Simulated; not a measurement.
# Ba2Bi: which structure is lowest, part 2 of 4

2 trial structures of Ba2Bi are relaxed, then compared.

DFT PBE, scalar-relativistic, plane waves, PAW.

## (4) Changed: dispersion d3bjatm, preconditioner local_kerker

The input, input.yaml:

```yaml
crystal:
  lattice:
    - [0.0, 5.0258236433, 5.0258236433]
    - [5.0258236433, 0.0, 5.0258236433]
    - [5.0258236433, 5.0258236433, 0.0]
  atoms:
    - { symbol: Ba, position: [0.625, 0.625, 0.625] }
    - { symbol: Ba, position: [0.125, 0.625, 0.625] }
    - { symbol: Ba, position: [0.625, 0.625, 0.125] }
    - { symbol: Ba, position: [0.625, 0.125, 0.625] }
    - { symbol: Bi, position: [0.0, 0.0, 0.0] }
    - { symbol: Bi, position: [0.25, 0.25, 0.25] }
basis:
  ecutwfc: 420
kpoints:
  mp_grid: { grid: [6, 6, 6] }
hamiltonian:
  xc: pbe
  dispersion: d3bjatm
scf:
  occupations: { method: gaussian, width: 0.1 }
  mixing: { preconditioner: local_kerker }
output:
  forces: true
  eigenvalues: true
  stress: true
```

Started as:

```
dft run input.yaml --threads 1 --pin off --max-ram 2560MiB --backend cpu --events-out ev --progress --plain --runs-dir out
```

The program printed, cut to the lines that bear on the results:

```text
Warning: RAYON_NUM_THREADS=1 ignored (pool sized by the plan → 1); use --threads N
[...]
Pseudopotentials: kind: paw
Pseudopotential: Ba, paw, valence charge 10, recommended cutoff 420 eV (normal), Ba.paw
Pseudopotential: Bi, paw, valence charge 15, recommended cutoff 420 eV (normal), Bi.paw
Functional definition: PBE
[...]
Crystal: 6 atoms, lattice volume = 253.894 Å³
[...]
  atom   3  Ba     0.00000000     0.00000000     0.00000000
  atom   4  Ba     0.00000000    -0.00000000     0.00000000
  atom   5  Bi     0.00000000    -0.00000000     0.00000000
  atom   6  Bi    -0.00000000    -0.00000000    -0.00000000
[...]
--- Stress (GPa, compression-positive) ---
       -1.161234      -0.000000      -0.000000
       -0.000000      -1.161234      -0.000000
       -0.000000       0.000000      -1.161234
  P = ⅓ Tr σ = -1.1612 GPa (-11.612 kbar)
--- Band table (eV; the first three rows and the last of 16) ---
[...]
```

Run time: 9 s. Hardware: 1 thread of Intel Xeon Platinum 8488C (Sapphire Rapids), shared host; peak memory 0.56 GiB.

```tsv
run	ending	energy change	pressure (GPa)	gap (eV)	force (eV/Å)	cycles	time
step 3	converged	0	0.0	0.00	0.00	-	50 s
variant	converged	-312.4 meV/atom (offset of the dispersion model)	-1.2	0.00	0.00	7	9 s
```

Changing the dispersion term and mixing moves the energy by -312.4 meV/atom, and the pressure goes from 0.0 to -1.2 GPa. The dispersion term adds attraction between atoms and pulls the pressure down.

## (5) Relaxation repeated (candidate A)

The input, input.yaml:

```yaml
crystal:
  lattice:
    - [0.0, 5.0258236433, 5.0258236433]
    - [5.0258236433, 0.0, 5.0258236433]
    - [5.0258236433, 5.0258236433, 0.0]
  atoms:
    - { symbol: Ba, position: [0.625, 0.625, 0.625] }
    - { symbol: Ba, position: [0.125, 0.625, 0.625] }
    - { symbol: Ba, position: [0.625, 0.625, 0.125] }
    - { symbol: Ba, position: [0.625, 0.125, 0.625] }
    - { symbol: Bi, position: [0.0, 0.0, 0.0] }
    - { symbol: Bi, position: [0.25, 0.25, 0.25] }
basis:
  ecutwfc: 420
kpoints:
  mp_grid: { grid: [8, 8, 8] }
hamiltonian:
  xc: pbe
scf:
  occupations: { method: gaussian, width: 0.1 }
output:
  forces: true
  stress: true
  eigenvalues: true
relax:
  adjacent_minimum: "off"
  f_tol: 0.01
  max_steps: 80
  cell: { stress_tol: 0.05 }
```

Started as:

```
dft run input.yaml --threads 1 --pin off --max-ram 2560MiB --backend cpu --events-out ev --progress --plain --runs-dir out
```

The program printed, cut to the lines that bear on the results:

```text
Warning: RAYON_NUM_THREADS=1 ignored (pool sized by the plan → 1); use --threads N
[...]
Pseudopotentials: kind: paw
Pseudopotential: Ba, paw, valence charge 10, recommended cutoff 420 eV (normal), Ba.paw
Pseudopotential: Bi, paw, valence charge 15, recommended cutoff 420 eV (normal), Bi.paw
Functional definition: PBE
[...]
Crystal: 6 atoms, lattice volume = 253.894 Å³
[...]
  cell:  # Å, volume = 253.8936 Å³
    - [0.0, 5.0258236433, 5.0258236433]
    - [5.0258236433, 0.0, 5.0258236433]
    - [5.0258236433, 5.0258236433, 0.0]
  atoms:
    - { symbol: Ba, position: [0.625, 0.625, 0.625] }
    - { symbol: Ba, position: [0.1250000000000001, 0.625, 0.625] }
    - { symbol: Ba, position: [0.625, 0.625, 0.1250000000000001] }
    - { symbol: Ba, position: [0.625, 0.1250000000000001, 0.625] }
    - { symbol: Bi, position: [0.0, 0.0, 0.0] }
    - { symbol: Bi, position: [0.25, 0.25, 0.25] }
```

Run time: 31 s. Hardware: 1 thread of Intel Xeon Platinum 8488C (Sapphire Rapids), shared host; peak memory 0.66 GiB.

Step by step:

```csv
step,E - E(step 1) (eV/cell),largest force component (eV/Å),pressure (GPa),volume (Å³)
1,0.0000,0.0000,-0.02,253.89
2,0.0000,0.0000,-0.02,253.89
```

Step 1 is the start. Step 2 repeats the geometry before it on a plane-wave basis chosen anew for that cell, so its energy need not be comparable with the rows above.

Lengths and angles in the start's conventional setting:

|  | before | after | change |
| --- | --- | --- | --- |
| a (Å) | 10.052 | 10.052 | 0.0 % |
| b (Å) | 10.052 | 10.052 | 0.0 % |
| c (Å) | 10.052 | 10.052 | 0.0 % |
| volume (Å³/atom) | 42.32 | 42.32 | 0.0 % |
| shortest distance (Å) | 3.554 | 3.554 | 0.0 % |
| space group (0.01 Å) | Fd-3m | Fd-3m | same |

Forces and stress were held to the start's 48 operations: a distortion of lower symmetry was not tested.

## (6) Changing settings: mp_grid.grid [12, 12, 12]

Edit input.yaml of step 5 so:

```diff
@@ -15,3 +15,3 @@
 kpoints:
-  mp_grid: { grid: [8, 8, 8] }
+  mp_grid: { grid: [12, 12, 12] }
 hamiltonian:
@@ -22,8 +22,3 @@
   forces: true
+  eigenvalues: true
   stress: true
-  eigenvalues: true
-relax:
-  adjacent_minimum: "off"
-  f_tol: 0.01
-  max_steps: 80
-  cell: { stress_tol: 0.05 }
```

Started as:

```
dft run input.yaml --threads 1 --pin off --max-ram 2560MiB --backend cpu --events-out ev --progress --plain --runs-dir out
```

The program printed, cut to the lines that bear on the results:

```text
Warning: RAYON_NUM_THREADS=1 ignored (pool sized by the plan → 1); use --threads N
[...]
Pseudopotentials: kind: paw
Pseudopotential: Ba, paw, valence charge 10, recommended cutoff 420 eV (normal), Ba.paw
Pseudopotential: Bi, paw, valence charge 15, recommended cutoff 420 eV (normal), Bi.paw
Functional definition: PBE
[...]
Crystal: 6 atoms, lattice volume = 253.894 Å³
[...]
  atom   3  Ba     0.00000000     0.00000000     0.00000000
  atom   4  Ba     0.00000000    -0.00000000     0.00000000
  atom   5  Bi     0.00000000     0.00000000    -0.00000000
  atom   6  Bi     0.00000000     0.00000000     0.00000000
[...]
--- Stress (GPa, compression-positive) ---
       -0.010364      -0.000000       0.000000
       -0.000000      -0.010364       0.000000
        0.000000      -0.000000      -0.010364
  P = ⅓ Tr σ = -0.0104 GPa (-0.104 kbar)
--- Band table (eV; the first three rows and the last of 72) ---
[...]
```

Run time: 38 s. Hardware: 1 thread of Intel Xeon Platinum 8488C (Sapphire Rapids), shared host; peak memory 0.84 GiB.

```tsv
run	ending	energy change	pressure (GPa)	gap (eV)	force (eV/Å)	cycles	time
step 5	converged	0	0.0	0.00	0.00	-	31 s
variant	converged	0.0 meV/atom	0.0	0.00	0.00	7	38 s
```

Changing the k-point mesh leaves the energy as it was (0.0 meV/atom).

## (7) Candidate B: VNi2 type (Immm, No. 71)

It takes space group Immm (No. 71, orthorhombic). The conventional cell has a = 4.074 Å, b = 5.651 Å, c = 12.166 Å, α = 90.00°, β = 90.00°, γ = 90.00°. Around Ba (site symmetry mm2) lie 5 Bi at 4.03 to 4.06 Å and 7 Ba at 4.04 to 4.07 Å. Bi (site symmetry mmm) is surrounded by 10 Ba at 4.03 to 4.06 Å and 2 Bi at 4.07 Å.

```
Ba Bi
1.0
    -2.03723    2.82537    6.08303
     2.03723   -2.82537    6.08303
     2.03723    2.82537   -6.08303
Ba Bi
2 1
Cartesian
  0.0000 0.0000 4.0635
  0.0000 0.0000 8.1026
  0.0000 0.0000 0.0000
```

## (8) Probe: one point at the start (candidate B)

The input, input.yaml:

```yaml
crystal:
  lattice:
    - [-2.0372290221, 2.8253715512, 6.083027338]
    - [2.0372290221, -2.8253715512, 6.083027338]
    - [2.0372290221, 2.8253715512, -6.083027338]
  atoms:
    - { symbol: Ba, position: [0.334, 0.334, 0.0] }
    - { symbol: Ba, position: [0.666, 0.666, 0.0] }
    - { symbol: Bi, position: [0.0, 0.0, 0.0] }
basis:
  ecutwfc: 420
kpoints:
  mp_grid: { grid: [6, 6, 6] }
hamiltonian:
  xc: pbe
scf:
  occupations: { method: gaussian, width: 0.1 }
  lower_state_search: "off"
output:
  forces: true
  stress: true
  eigenvalues: true
```

Started as:

```
dft run input.yaml --threads 1 --pin off --max-ram 2560MiB --backend cpu --events-out ev --progress --plain --runs-dir out
```

The program printed, cut to the lines that bear on the results:

```text
[...]
SCF converged after 7 iterations
Free energy (F): -24296.869637 eV
[...]
E sigma→0 (E₀):  -24296.858246 eV
Entropy (-TS):   -0.022780 eV (-7.593 meV/atom)
Fermi energy:    8.114765 eV
[...]
--- Forces (eV/Å), atoms counted from 1 ---
  atom   1  Ba     0.00000000     0.00000000     0.44106172
  atom   2  Ba     0.00000000     0.00000000    -0.44106172
  atom   3  Bi     0.00000000     0.00000000     0.00000000
[...]
--- Stress (GPa, compression-positive) ---
        1.517150       0.000000       0.000000
        0.000000      -3.163479       0.000000
        0.000000       0.000000      -3.456283
  P = ⅓ Tr σ = -1.7009 GPa (-17.009 kbar)
--- Band table (eV; the first three rows and the last of 46) ---
[... band rows left out ...]
[...]
```

Wall time 6 s (1 thread of Intel Xeon Platinum 8488C (Sapphire Rapids), shared host); peak memory 0.48 GiB.

From the probe: pressure -1.7 GPa, largest force 0.44 eV/Å, gap on this mesh none (metal). With stress or forces this large, a rough relaxation on a coarse mesh goes ahead of the careful one.

(Continued in part 3 of 4.)
